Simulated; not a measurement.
Write a Python script for the DFT code, driven from Python that makes vertical energies of changing the electron count of C2H7ClOSi, SMILES [SiH3]OCCCl. Settings (for the species named): B3LYP, def2-SVPD basis, multiplicity 1.

Input file `c2h7closi.xyz`:
```text
12

Si   -1.11020   -0.52850    1.71140
O    -0.61270    0.39810    0.40010
C     0.39620   -0.15370   -0.41930
C     0.83170    0.84140   -1.52330
Cl    2.04910    0.19280   -2.58370
H    -0.02650   -0.71790    2.62170
H    -1.65870   -1.77700    1.21240
H    -2.18880    0.28820    2.38870
H     0.10080   -1.09040   -0.79790
H     1.32570   -0.33310    0.22920
H    -0.13470    1.02730   -2.11640
H     1.10500    1.79760   -1.08890
```

`c2h7closi.py`
```python
# -*- coding: utf-8 -*-
"""Removing and adding an electron on C2H7ClOSi at fixed geometry."""

import dft


def energy(molecule, charge=0, unpaired=0):
    calc = (
        molecule.calculation()
        .basis(gaussian="def2-SVPD")
        .functional("b3lyp")
    )
    if charge:
        calc = calc.charge(charge)
    if unpaired:
        calc = calc.spin("collinear", total=unpaired)
    report = calc.run().report
    if report["published_state_doubts"]:
        print("  doubts:", report["published_state_doubts"])
    return report["free_energy_ev"]

mol = dft.Crystal.molecule_from_extxyz("c2h7closi.xyz")

# delta-SCF style differences, no relaxation
parent = energy(mol, 0, 0)
cation = energy(mol, 1, 1)
print(f"E(N)   = {parent:.5f} eV")
print(f"E(N-1) = {cation:.5f} eV  (1 unpaired)")
print(f"vertical ionisation energy {cation - parent:.3f} eV")
anion = energy(mol, -1, 1)
print(f"E(N+1) = {anion:.5f} eV  (1 unpaired)")
print(f"vertical electron affinity {parent - anion:.3f} eV" + ("" if anion < parent else " (unbound in this basis)"))
print(f"fundamental gap IP - EA = {cation + anion - 2 * parent:.3f} eV")
```

```console
$ python c2h7closi.py
E(N)   = -24627.76953 eV
E(N-1) = -24617.50952 eV  (1 unpaired)
vertical ionisation energy 10.260 eV
E(N+1) = -24626.56449 eV  (1 unpaired)
vertical electron affinity -1.205 eV (unbound in this basis)
fundamental gap IP - EA = 11.465 eV
```

At this unrelaxed geometry removing an electron costs 10.26 eV and an added one is unbound in this basis (by 1.21 eV).

Caveats:
- Total energies depend on the basis set; only differences at equal settings carry meaning.
- The geometry is a force-field or estimated start, not a minimum of this method, and the basis set is short of its limit. All parts are taken at fixed geometry, without zero-point energy. At an unrelaxed start these energies can be a whole eV from those at the minimum, and a small affinity can change sign.
- b3lyp holds the VWN-RPA fit, as in Gaussian; the form of ORCA and Turbomole is b3lyp5.
- A negative electron affinity means that the anion is unbound here; its size hangs on the basis and tends to about zero as the basis grows, and so does its part in any gap built on it.
- Run time: 2.6 min on 1 thread of Arm Neoverse V1, on a shared host, peak memory 0.89 GiB.
